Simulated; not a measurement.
# Sn3Br2: a trial structure relaxed, part 4 of 4

Aim: relax Sn3Br2 from this start, anti-corundum type (R-3c, No. 167), and see where it ends.

DFT PBE, scalar-relativistic, plane waves, PAW. The steps go on from the part before.

### Step 5. Relaxation repeated

input.yaml reads:

```yaml
crystal:
  lattice:
    - [2.8559995158, 1.6489120892, 15.1988434684]
    - [-2.8559995158, 1.6489120892, 15.1988434684]
    - [0.0, -3.2978241785, 15.1988434684]
  atoms:
    - { symbol: Sn, position: [0.894206374, 0.605793626, 0.25] }
    - { symbol: Sn, position: [0.25, 0.894206374, 0.605793626] }
    - { symbol: Sn, position: [0.605793626, 0.25, 0.894206374] }
    - { symbol: Sn, position: [0.105793626, 0.394206374, 0.75] }
    - { symbol: Sn, position: [0.75, 0.105793626, 0.394206374] }
    - { symbol: Sn, position: [0.394206374, 0.75, 0.105793626] }
    - { symbol: Br, position: [0.3639743018, 0.3639743018, 0.3639743018] }
    - { symbol: Br, position: [0.1360256982, 0.1360256982, 0.1360256982] }
    - { symbol: Br, position: [0.6360256982, 0.6360256982, 0.6360256982] }
    - { symbol: Br, position: [0.8639743018, 0.8639743018, 0.8639743018] }
basis:
  ecutwfc: 420
kpoints:
  mp_grid: { grid: [12, 12, 12] }
hamiltonian:
  xc: pbe
scf:
  occupations: { method: gaussian, width: 0.1 }
output:
  forces: true
  stress: true
  eigenvalues: true
  write_density: true
  write_potential: true
  elf: true
  volumetric_format: npy
relax:
  adjacent_minimum: "off"
  f_tol: 0.01
  max_steps: 80
  cell: { stress_tol: 0.05 }
```

Launch:

```console
> dft run input.yaml --threads 1 --pin off --max-ram 2560MiB --backend cpu --events-out ev --progress --plain --runs-dir out
```

What it wrote:

```text
Warning: RAYON_NUM_THREADS=1 ignored (pool sized by the plan → 1); use --threads N
basis.fft_grid_basis auto: the FFT boxes are laid along the combinations [[1, -1, 0], [0, 1, 0], [0, -1, 1]] of the cell's own vectors, 5.712, 15.553 and 5.712 Å long. The dense box has 40×108×40 points. Along the cell's own vectors, as sized, it would have 108×108×108, 7.29 times as many. Of the 12 symmetry operations that the crystal satisfies within crystal.symmetry.tolerance (time reversal apart; of a slab, those that keep its plane) the dense box along the cell's own vectors carries 12, and the one as laid loses 8 of those. basis.fft_grid_basis: typed keeps the cell's own vectors: state it where this run's energies or levels are differenced outside the engine with another run's, or held beside a run that keeps those vectors. Those combinations have planes normal to reciprocal vector 3, as the cell's own vectors have. Each planar average written beside output.write_density, output.write_potential has a row for each plane of the box: 40. The volumetric files lie along those combinations, not along the cell's own vectors: a cube or XSF file states them, and fields.json those of NumPy files.
Engine: dft, x86_64-unknown-linux-gnu
Pseudopotentials: kind: paw
Pseudopotential: Sn, paw, valence charge 14, recommended cutoff 420 eV (normal), Sn.paw
Pseudopotential: Br, paw, valence charge 7, recommended cutoff 420 eV (normal), Br.paw
Functional definition: PBE
  parameter kappa = 0.804
  parameter beta = 0.06672455060314922
  exchange = pbe_x(kappa = kappa, mu = beta*pi^2/3)
  correlation = pbe_c(beta = beta)
Crystal: 10 atoms, lattice volume = 429.455 Å³
Basis set: ecut = 420 eV, 8445 PW (Γ), FFT grids on a1−a2, a2, −a2+a3, exchange–correlation on 80×216×80 points (8 copies of the dense FFT grid, shifted against one another)
Bands: 68, of which v1, the nominal top of the filled ones, is band 56 counted from 1 (55 counted from 0)
Symmetry: 12 space group operations
Space group: R-3c (ITA 167), of the structure as read, at distance tolerance 7.5e-5 Å
k-points: 189 of 1728
Non-local potential: Sn, projectors of the file, l = 0: 2, l = 1: 2, l = 2: 2, l = 3: 2
Non-local potential: Br, projectors of the file, l = 0: 2, l = 1: 2, l = 2: 2
PAW form: soft (Blöchl's): semilocal exchange-correlation on the pseudo side does not see the compensation charge
PAW one-centre angular grid: Sn, 590 points (default); XC on 64 Gauss nodes
PAW one-centre angular grid: Br, 110 points (default); XC on 64 Gauss nodes
Initial density: superposition of atomic densities (neutral atoms: chi_scale 0, normalization atom), corrected by the library's trained network
Initial wavefunctions: pseudopotential atomic-orbital guess
Functional: x = pbe(κ = 0.804, μ = 0.2195149727645171), c = pbe(β = 0.06672455060314922)
SCF iter   1: F=—  HF=-47280.465271 eV  |F-HF|=—  |Δ(HF+E_count)|=         —  Δρ=1.91e-3  dr2=7.42e-2  ethr=1.77e-3  ⟨swp⟩=10.9  Hψ=55053  notcnv=11
preconditioner: auto → LDOS  [metal: Δε(μ)=0.003 eV  Ē_g=16.485 eV  σ=0.100 eV  W_gap=0.02  n_scr=58 (ndim 8)  ℏωp=19.0 eV  f_vac=0.250  D(μ)=4.41/eV (n_scr^D=18)  β→1.0]
SCF iter   2: F=—  HF=-47280.469627 eV  |F-HF|=—  |Δ(HF+E_count)|=   4.36e-3  Δρ=2.07e-3  dr2=5.25e-2  ethr=6.62e-5  ⟨swp⟩=5.4  Hψ=35464  notcnv=0  defer=139
iter 3 solved again at ethr=8.28e-7 eV; its pass at ethr=4.69e-5 eV (dr2=9.28e-4 eV) is discarded
SCF iter   3: F=—  HF=-47280.454779 eV  |F-HF|=—  |Δ(HF+E_count)|=   1.48e-2  Δρ=2.83e-4  dr2=1.06e-3  ethr=8.28e-7  ⟨swp⟩=4.1  Hψ=58755  notcnv=0  defer=13
SCF iter   4: F=—  HF=-47280.454780 eV  |F-HF|=—  |Δ(HF+E_count)|=   1.24e-6  Δρ=8.03e-5  dr2=3.99e-5  ethr=8.28e-7  ⟨swp⟩=3.0  Hψ=26865  notcnv=0  defer=9
SCF iter   5: F=—  HF=-47280.454761 eV  |F-HF|=—  |Δ(HF+E_count)|=   1.93e-5  Δρ=2.63e-5  dr2=3.37e-6  ethr=3.56e-8  ⟨swp⟩=4.1  Hψ=38470  notcnv=0  defer=5
SCF iter   6: F=—  HF=-47280.454762 eV  |F-HF|=—  |Δ(HF+E_count)|=   1.29e-6  Δρ=6.33e-6  dr2=1.86e-7  ethr=3.01e-9  ⟨swp⟩=3.8  Hψ=32783  notcnv=0  defer=3
SCF iter   7: F=-47280.454762 eV  HF=-47280.454762 eV  |F-HF|=4.94e-9  |Δ(HF+E_count)|=   1.26e-7  Δρ=1.45e-6  dr2=9.89e-9  ethr=1.66e-10  ⟨swp⟩=4.0  Hψ=33908  notcnv=0  defer=1
the search or the solves at the SCF's close seem to have found levels that the self-consistency loop had missed (the run counts 4). By its estimate they hold under 1e-12 electrons; where the run keeps them, the occupations were computed again with them
SCF 1 converged in 7 iterations: F = -47280.454762 eV  dr2 = 9.89e-9
  Residual-converged pass: ⟨swp⟩=8.2  Hψ=73376  notcnv=0  max |occ|·‖R‖ = 1.0e-8 eV (tolerance 1.0e-8 eV)  dr2=1.04e-8  dr2_onsite=8.79e-10  max |Δocc| = 4.1e-10
relax step   1: F+E_penalty+E_count = -47280.45476207 eV  Δ(F+E_penalty+E_count) = +0.000e0 eV  max|allowed force component| = 2.664e-2 eV/Å  Δτ_max = 0.0000 Å  P = +0.008 GPa  Ω = 429.455 Å³  (7 SCF iters, dr2 threshold 1.00e-7 eV, accepted)
Crystal: 10 atoms, lattice volume = 428.377 Å³
Basis set: ecut = 420 eV, 8415 PW (Γ), FFT grids on a1−a2, a2, −a2+a3, exchange–correlation on 80×216×80 points (8 copies of the dense FFT grid, shifted against one another)
Initial density: handed on by an earlier stage of this run
Initial wavefunctions: those handed on with the density
iter 1 solved again at ethr=7.18e-7 eV; its pass at ethr=1.00e-1 eV (dr2=8.05e-4 eV) is discarded
SCF iter   1: F=—  HF=-47280.455391 eV  |F-HF|=—  |Δ(HF+E_count)|=         —  Δρ=1.57e-4  dr2=2.45e-4  ethr=7.18e-7  ⟨swp⟩=8.1  Hψ=75883  notcnv=3
preconditioner: auto → LDOS  [metal: Δε(μ)=0.005 eV  Ē_g=16.488 eV  σ=0.100 eV  W_gap=0.03  n_scr=58 (ndim 8)  ℏωp=19.0 eV  f_vac=0.248  D(μ)=4.36/eV (n_scr^D=18)  β→1.0]
SCF iter   2: F=—  HF=-47280.455372 eV  |F-HF|=—  |Δ(HF+E_count)|=   1.92e-5  Δρ=1.11e-4  dr2=1.46e-4  ethr=2.18e-7  ⟨swp⟩=3.2  Hψ=28502  notcnv=0
iter 3 solved again at ethr=4.84e-9 eV; its pass at ethr=1.30e-7 eV (dr2=5.42e-6 eV) is discarded
SCF iter   3: F=—  HF=-47280.455330 eV  |F-HF|=—  |Δ(HF+E_count)|=   4.18e-5  Δρ=2.38e-5  dr2=6.00e-6  ethr=4.84e-9  ⟨swp⟩=4.0  Hψ=55107  notcnv=0
SCF iter   4: F=—  HF=-47280.455296 eV  |F-HF|=—  |Δ(HF+E_count)|=   3.38e-5  Δρ=6.28e-6  dr2=3.28e-7  ethr=4.84e-9  ⟨swp⟩=3.0  Hψ=26160  notcnv=0
```

Wall time 9 min (1 thread of Intel Xeon 6975P-C (Granite Rapids), shared host).

The run hit its time limit, so its numbers aren't used.

### Step 6. Results

What follows sums up all 4 parts. Changes of volume or cell count from the first structure of part 1.

Formation energies count from the elements, computed with the same settings in runs not shown here.

| quantity | value |
| --- | --- |
| cell (conventional) | a = 5.712 Å, b = 5.712 Å, c = 45.597 Å, α = 90.00°, β = 90.00°, γ = 120.00° |
| space group | R-3c (No. 167) |
| volume | 42.95 Å³/atom |
| gap on the mesh | none (metal) |
| formation energy from the elements | -0.230 eV/atom |

The space group stayed R-3c, and from the first guess the volume went from 27.79 to 42.95 Å³/atom. With -0.23 eV/atom it lies under the elements, which doesn't yet make it stable against other compounds of them.
